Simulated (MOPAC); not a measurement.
# One shape, several levels: C7H14FN (SMILES C=NC(C)(CF)CCC)

We compute a comparison of 6 runs (AM1, MNDO, PM3, PM6, PM6-D3H4, PM7) of C7H14FN. 

The results are computed with MOPAC 23.2.5.

**1. Starting point**

The species is C7H14FN (23 atoms), meant as a singlet with charge 0. As SMILES, `C=NC(C)(CF)CCC`. Geometry: a rough force-field guess. This is one conformer, not always the lowest.

Some bond lengths: C1–N2 1.281 Å, N2–C3 1.483 Å, C3–C4 1.534 Å, C3–C5 1.544 Å, C5–F6 1.361 Å, C3–C7 1.556 Å, C7–C8 1.537 Å, C8–C9 1.522 Å, C1–H10 1.102 Å, C1–H11 1.102 Å, C4–H12 1.095 Å, C4–H13 1.095 Å, C4–H14 1.095 Å, C5–H15 1.094 Å, C5–H16 1.095 Å, C7–H17 1.098 Å. Some angles: C1–N2–C3 119.0°, N2–C3–C4 111.0°, N2–C3–C5 110.3°, N2–C3–C7 106.4°, C4–C3–C5 110.1°, C4–C3–C7 111.1°, C5–C3–C7 107.8°, C3–C5–F6 110.0°, C3–C7–C8 116.2°, C7–C8–C9 113.4°.

**2. Energy and gradient at AM1 (run 1)**

The input, calc.mop:

```
am1 disp 1scf gradients bonds threads=1 aux(precision=6)
C7H14FN gradient

C     -2.084700 +1    -1.356900 +1     1.310300 +1
N     -0.985500 +1    -0.698900 +1     1.313400 +1
C     -0.695900 +1     0.223100 +1     0.188200 +1
C     -0.748600 +1    -0.516600 +1    -1.155200 +1
C     -1.697700 +1     1.398400 +1     0.187400 +1
F     -1.405900 +1     2.258100 +1    -0.826900 +1
C      0.722500 +1     0.807200 +1     0.451600 +1
C      1.880500 +1    -0.203200 +1     0.472500 +1
C      2.618700 +1    -0.303300 +1    -0.855200 +1
H     -2.306500 +1    -2.046900 +1     2.140400 +1
H     -2.851900 +1    -1.285800 +1     0.522200 +1
H     -1.775200 +1    -0.782300 +1    -1.430100 +1
H     -0.177800 +1    -1.450500 +1    -1.123400 +1
H     -0.352200 +1     0.106200 +1    -1.964500 +1
H     -2.727600 +1     1.058400 +1     0.040900 +1
H     -1.661300 +1     1.958900 +1     1.127600 +1
H      0.942400 +1     1.602500 +1    -0.272100 +1
H      0.703200 +1     1.293900 +1     1.437300 +1
H      1.542200 +1    -1.196000 +1     0.786600 +1
H      2.608000 +1     0.128000 +1     1.224400 +1
H      3.014900 +1     0.671800 +1    -1.156600 +1
H      1.974900 +1    -0.672800 +1    -1.656400 +1
H      3.463600 +1    -0.993300 +1    -0.762200 +1
```

Command:

```
$ mopac calc.mop
```

calc.out:

```text
MOPAC v23.2.5
AM1 CALCULATION RESULTS
[...]
           Empirical Formula: C7 H14 N F  =    23 atoms
      MOLECULAR POINT GROUP   :   C1
[...]
     SCF FIELD WAS ACHIEVED
[...]
                              SUM =        -45.33630 KCAL/MOL = FINAL HEAT OF FORMATION
          TOTAL ENERGY            =      -1781.14856 EV
          ELECTRONIC ENERGY       =      -8424.76499 EV
          CORE-CORE REPULSION     =       6643.61644 EV
          COSMO AREA              =        177.55 SQUARE ANGSTROMS
          COSMO VOLUME            =        185.97 CUBIC ANGSTROMS
          GRADIENT NORM           =        111.37631          =       23.22357 PER ATOM
          IONIZATION POTENTIAL    =         10.312441 EV
          HOMO LUMO ENERGIES (EV) =        -10.312  1.004
          NO. OF FILLED LEVELS    =         27
          MOLECULAR WEIGHT        =        131.1927         POINT GROUP:  C1
[...]
              NET ATOMIC CHARGES AND DIPOLE CONTRIBUTIONS
  ATOM NO.   TYPE          CHARGE      No. of ELECS.   s-Pop       p-Pop
    1          C          -0.129427        4.1294     1.27554     2.85388
    2          N          -0.161780        5.1618     1.72994     3.43184
    3          C          -0.033955        4.0340     1.23123     2.80273
    4          C          -0.216879        4.2169     1.22235     2.99453
    5          C           0.016851        3.9831     1.21914     2.76401
    6          F          -0.171086        7.1711     1.91750     5.25359
    7          C          -0.132007        4.1320     1.22071     2.91130
    8          C          -0.149134        4.1491     1.21297     2.93616
    9          C          -0.212016        4.2120     1.21797     2.99404
   10          H           0.140147        0.8599     0.85985
   11          H           0.087156        0.9128     0.91284
   12          H           0.068361        0.9316     0.93164
[...]
 DIPOLE           X         Y         Z       TOTAL
 POINT-CHG.    -0.607    -1.056     0.651     1.381
 HYBRID        -0.759     0.014    -0.686     1.023
 SUM           -1.366    -1.042    -0.035     1.718
[...]
 * JOB ENDED NORMALLY *
[...]
```

Run time: 0.06 s. Hardware: 1 thread of Arm Neoverse N1, shared host.

**3. Energy and gradient at MNDO (run 2)**

The input, job.mop:

```
MNDO SINGLET 1SCF DISP BONDS GRADIENTS AUX(PRECISION=6) T=10M THREADS=1
C7H14FN

C -2.084700 1 -1.356900 1 1.310300 1
N -0.985500 1 -0.698900 1 1.313400 1
C -0.695900 1 0.223100 1 0.188200 1
C -0.748600 1 -0.516600 1 -1.155200 1
C -1.697700 1 1.398400 1 0.187400 1
F -1.405900 1 2.258100 1 -0.826900 1
C 0.722500 1 0.807200 1 0.451600 1
C 1.880500 1 -0.203200 1 0.472500 1
C 2.618700 1 -0.303300 1 -0.855200 1
H -2.306500 1 -2.046900 1 2.140400 1
H -2.851900 1 -1.285800 1 0.522200 1
H -1.775200 1 -0.782300 1 -1.430100 1
H -0.177800 1 -1.450500 1 -1.123400 1
H -0.352200 1 0.106200 1 -1.964500 1
H -2.727600 1 1.058400 1 0.040900 1
H -1.661300 1 1.958900 1 1.127600 1
H 0.942400 1 1.602500 1 -0.272100 1
H 0.703200 1 1.293900 1 1.437300 1
H 1.542200 1 -1.196000 1 0.786600 1
H 2.608000 1 0.128000 1 1.224400 1
H 3.014900 1 0.671800 1 -1.156600 1
H 1.974900 1 -0.672800 1 -1.656400 1
H 3.463600 1 -0.993300 1 -0.762200 1
```

Command:

```
$ mopac job.mop
```

job.out:

```text
MOPAC v23.2.5
MNDO CALCULATION RESULTS
[...]
           Empirical Formula: C7 H14 N F  =    23 atoms
      MOLECULAR POINT GROUP   :   C1
[...]
     SCF FIELD WAS ACHIEVED
[...]
                              SUM =        -30.42349 KCAL/MOL = FINAL HEAT OF FORMATION
          TOTAL ENERGY            =      -1779.98510 EV
          ELECTRONIC ENERGY       =      -8436.17340 EV
          CORE-CORE REPULSION     =       6656.18830 EV
          COSMO AREA              =        177.55 SQUARE ANGSTROMS
          COSMO VOLUME            =        185.97 CUBIC ANGSTROMS
          GRADIENT NORM           =         89.26220          =       18.61245 PER ATOM
          IONIZATION POTENTIAL    =         10.910913 EV
          HOMO LUMO ENERGIES (EV) =        -10.911  0.779
          NO. OF FILLED LEVELS    =         27
          MOLECULAR WEIGHT        =        131.1927         POINT GROUP:  C1
[...]
              NET ATOMIC CHARGES AND DIPOLE CONTRIBUTIONS
  ATOM NO.   TYPE          CHARGE      No. of ELECS.   s-Pop       p-Pop
    1          C           0.082172        3.9178     1.25776     2.66007
    2          N          -0.254550        5.2545     1.72942     3.52513
    3          C          -0.029439        4.0294     1.22653     2.80291
    4          C           0.029471        3.9705     1.21629     2.75424
    5          C           0.235468        3.7645     1.20482     2.55972
    6          F          -0.248398        7.2484     1.89143     5.35697
    7          C           0.023459        3.9765     1.21517     2.76137
    8          C          -0.018965        4.0190     1.21175     2.80722
    9          C           0.025892        3.9741     1.21352     2.76059
   10          H           0.067123        0.9329     0.93288
   11          H           0.021672        0.9783     0.97833
   12          H          -0.009042        1.0090     1.00904
[...]
 DIPOLE           X         Y         Z       TOTAL
 POINT-CHG.    -0.772    -1.356     0.798     1.753
 HYBRID        -0.825    -0.074    -0.496     0.965
 SUM           -1.596    -1.430     0.302     2.164
[...]
 * JOB ENDED NORMALLY *
[...]
```

Wall time 0.04 s (1 thread of Arm Neoverse N1, shared host).

Run 3 isn't shown in full; the table further down has it.

**4. Energy and gradient at PM6 (run 4)**

The input, input.mop:

```
GRADIENTS SINGLET DISP 1SCF BONDS PM6 AUX(PRECISION=6) T=10M THREADS=1
PM6 gradient

C     -2.084700 1    -1.356900 1     1.310300 1
N     -0.985500 1    -0.698900 1     1.313400 1
C     -0.695900 1     0.223100 1     0.188200 1
C     -0.748600 1    -0.516600 1    -1.155200 1
C     -1.697700 1     1.398400 1     0.187400 1
F     -1.405900 1     2.258100 1    -0.826900 1
C      0.722500 1     0.807200 1     0.451600 1
C      1.880500 1    -0.203200 1     0.472500 1
C      2.618700 1    -0.303300 1    -0.855200 1
H     -2.306500 1    -2.046900 1     2.140400 1
H     -2.851900 1    -1.285800 1     0.522200 1
H     -1.775200 1    -0.782300 1    -1.430100 1
H     -0.177800 1    -1.450500 1    -1.123400 1
H     -0.352200 1     0.106200 1    -1.964500 1
H     -2.727600 1     1.058400 1     0.040900 1
H     -1.661300 1     1.958900 1     1.127600 1
H      0.942400 1     1.602500 1    -0.272100 1
H      0.703200 1     1.293900 1     1.437300 1
H      1.542200 1    -1.196000 1     0.786600 1
H      2.608000 1     0.128000 1     1.224400 1
H      3.014900 1     0.671800 1    -1.156600 1
H      1.974900 1    -0.672800 1    -1.656400 1
H      3.463600 1    -0.993300 1    -0.762200 1
```

Command:

```
$ mopac input.mop
```

input.out:

```text
MOPAC v23.2.5
PM6 CALCULATION RESULTS
[...]
           Empirical Formula: C7 H14 N F  =    23 atoms
      MOLECULAR POINT GROUP   :   C1
[...]
     SCF FIELD WAS ACHIEVED
[...]
                              SUM =        -47.23534 KCAL/MOL = FINAL HEAT OF FORMATION
          TOTAL ENERGY            =      -1698.24954 EV
          ELECTRONIC ENERGY       =      -8409.58925 EV
          CORE-CORE REPULSION     =       6711.33971 EV
          COSMO AREA              =        177.55 SQUARE ANGSTROMS
          COSMO VOLUME            =        185.97 CUBIC ANGSTROMS
          GRADIENT NORM           =         41.63064          =       8.68059 PER ATOM
          IONIZATION POTENTIAL    =          9.875410 EV
          HOMO LUMO ENERGIES (EV) =         -9.875  0.620
          NO. OF FILLED LEVELS    =         27
          MOLECULAR WEIGHT        =        131.1927         POINT GROUP:  C1
[...]
              NET ATOMIC CHARGES AND DIPOLE CONTRIBUTIONS
  ATOM NO.   TYPE          CHARGE      No. of ELECS.   s-Pop       p-Pop
    1          C          -0.146379        4.1464     1.13454     3.01184
    2          N          -0.296339        5.2963     1.71882     3.57752
    3          C           0.214490        3.7855     1.08959     2.69592
    4          C          -0.525903        4.5259     1.09352     3.43238
    5          C          -0.157390        4.1574     1.13274     3.02465
    6          F          -0.173561        7.1736     1.97126     5.20230
    7          C          -0.296761        4.2968     1.09544     3.20132
    8          C          -0.200924        4.2009     1.07565     3.12527
    9          C          -0.470736        4.4707     1.08299     3.38774
   10          H           0.168368        0.8316     0.83163
   11          H           0.127626        0.8724     0.87237
   12          H           0.149829        0.8502     0.85017
[...]
 DIPOLE           X         Y         Z       TOTAL
 POINT-CHG.    -0.865    -1.214     0.506     1.574
 HYBRID        -0.655     0.183    -0.899     1.128
 SUM           -1.520    -1.031    -0.394     1.878
[...]
 * JOB ENDED NORMALLY *
[...]
```

Run time: 0.06 s. Hardware: 1 thread of Arm Neoverse N1, shared host.

Run 5 isn't shown in full; the table further down has it.

**5. Energy and forces at PM7 (run 6)**

The input, c7h14fn.mop:

```
BONDS GRADIENTS DISP 1SCF PM7 AUX(PRECISION=6) THREADS=1
job C7H14FN
C=NC(C)(CF)CCC
C     -2.084700 1    -1.356900 1     1.310300 1
N     -0.985500 1    -0.698900 1     1.313400 1
C     -0.695900 1     0.223100 1     0.188200 1
C     -0.748600 1    -0.516600 1    -1.155200 1
C     -1.697700 1     1.398400 1     0.187400 1
F     -1.405900 1     2.258100 1    -0.826900 1
C      0.722500 1     0.807200 1     0.451600 1
C      1.880500 1    -0.203200 1     0.472500 1
C      2.618700 1    -0.303300 1    -0.855200 1
H     -2.306500 1    -2.046900 1     2.140400 1
H     -2.851900 1    -1.285800 1     0.522200 1
H     -1.775200 1    -0.782300 1    -1.430100 1
H     -0.177800 1    -1.450500 1    -1.123400 1
H     -0.352200 1     0.106200 1    -1.964500 1
H     -2.727600 1     1.058400 1     0.040900 1
H     -1.661300 1     1.958900 1     1.127600 1
H      0.942400 1     1.602500 1    -0.272100 1
H      0.703200 1     1.293900 1     1.437300 1
H      1.542200 1    -1.196000 1     0.786600 1
H      2.608000 1     0.128000 1     1.224400 1
H      3.014900 1     0.671800 1    -1.156600 1
H      1.974900 1    -0.672800 1    -1.656400 1
H      3.463600 1    -0.993300 1    -0.762200 1
```

Command:

```
$ mopac c7h14fn.mop
```

c7h14fn.out:

```text
MOPAC v23.2.5
PM7 CALCULATION RESULTS
[...]
           Empirical Formula: C7 H14 N F  =    23 atoms
      MOLECULAR POINT GROUP   :   C1
[...]
     SCF FIELD WAS ACHIEVED
[...]
                              SUM =        -45.93040 KCAL/MOL = FINAL HEAT OF FORMATION
          TOTAL ENERGY            =      -1700.29579 EV
          ELECTRONIC ENERGY       =      -8372.17411 EV
          CORE-CORE REPULSION     =       6671.87832 EV
          COSMO AREA              =        177.55 SQUARE ANGSTROMS
          COSMO VOLUME            =        185.97 CUBIC ANGSTROMS
          GRADIENT NORM           =         40.07473          =       8.35616 PER ATOM
          IONIZATION POTENTIAL    =         10.070393 EV
          HOMO LUMO ENERGIES (EV) =        -10.070  0.530
          NO. OF FILLED LEVELS    =         27
          MOLECULAR WEIGHT        =        131.1927         POINT GROUP:  C1
[...]
              NET ATOMIC CHARGES AND DIPOLE CONTRIBUTIONS
  ATOM NO.   TYPE          CHARGE      No. of ELECS.   s-Pop       p-Pop
    1          C          -0.087488        4.0875     1.11672     2.97076
    2          N          -0.365112        5.3651     1.75853     3.60658
    3          C           0.158532        3.8415     1.07316     2.76831
    4          C          -0.474503        4.4745     1.06019     3.41431
    5          C          -0.103274        4.1033     1.11058     2.99269
    6          F          -0.200962        7.2010     1.96989     5.23107
    7          C          -0.276580        4.2766     1.06502     3.21156
    8          C          -0.241665        4.2417     1.05066     3.19100
    9          C          -0.442655        4.4427     1.05195     3.39071
   10          H           0.164572        0.8354     0.83543
   11          H           0.125180        0.8748     0.87482
   12          H           0.142589        0.8574     0.85741
[...]
 DIPOLE           X         Y         Z       TOTAL
 POINT-CHG.    -1.095    -1.275     0.396     1.727
 HYBRID        -0.529     0.168    -0.766     0.946
 SUM           -1.624    -1.107    -0.370     2.000
[...]
 * JOB ENDED NORMALLY *
[...]
```

Wall time 0.06 s (1 thread of Arm Neoverse N1, shared host).

**6. The series**

| run | level | heat of formation (kcal/mol) | dipole moment (D) | HOMO energy (eV) | LUMO energy (eV) | wall time |
| --- | --- | --- | --- | --- | --- | --- |
| 1 | AM1 | -45.34 | 1.72 | -10.31 | 1.00 | 0.06 s |
| 2 | MNDO | -30.42 | 2.16 | -10.91 | 0.78 | 0.04 s |
| 3 | PM3 | -47.61 | 1.73 | -10.16 | 0.65 | 0.04 s |
| 4 | PM6 | -47.24 | 1.88 | -9.88 | 0.62 | 0.06 s |
| 5 | PM6-D3H4 | -30.44 | 1.88 | -9.88 | 0.62 | 0.06 s |
| 6 | PM7 | -45.93 | 2.00 | -10.07 | 0.53 | 0.06 s |

**7. What came out**

```
                                        quantity           value
                             run 6: total energy    -62.48472 Eh
                            run 6: dipole moment          2.00 D
                              run 6: HOMO energy       -10.07 eV
                              run 6: LUMO energy         0.53 eV
                            run 6: HOMO–LUMO gap        10.60 eV
                        run 6: dispersion energy   -10.82 kJ/mol
run 6: heat of formation at this unrelaxed shape  -45.9 kcal/mol
                 run 6: largest force on an atom      0.989 eV/Å
```

The dipole moment runs from 1.72 D (AM1) to 2.16 D (MNDO). The HOMO–LUMO gap runs from 10.49 eV (PM6) to 11.69 eV (MNDO). All runs together took 0.32 s, the longest 0.06 s.
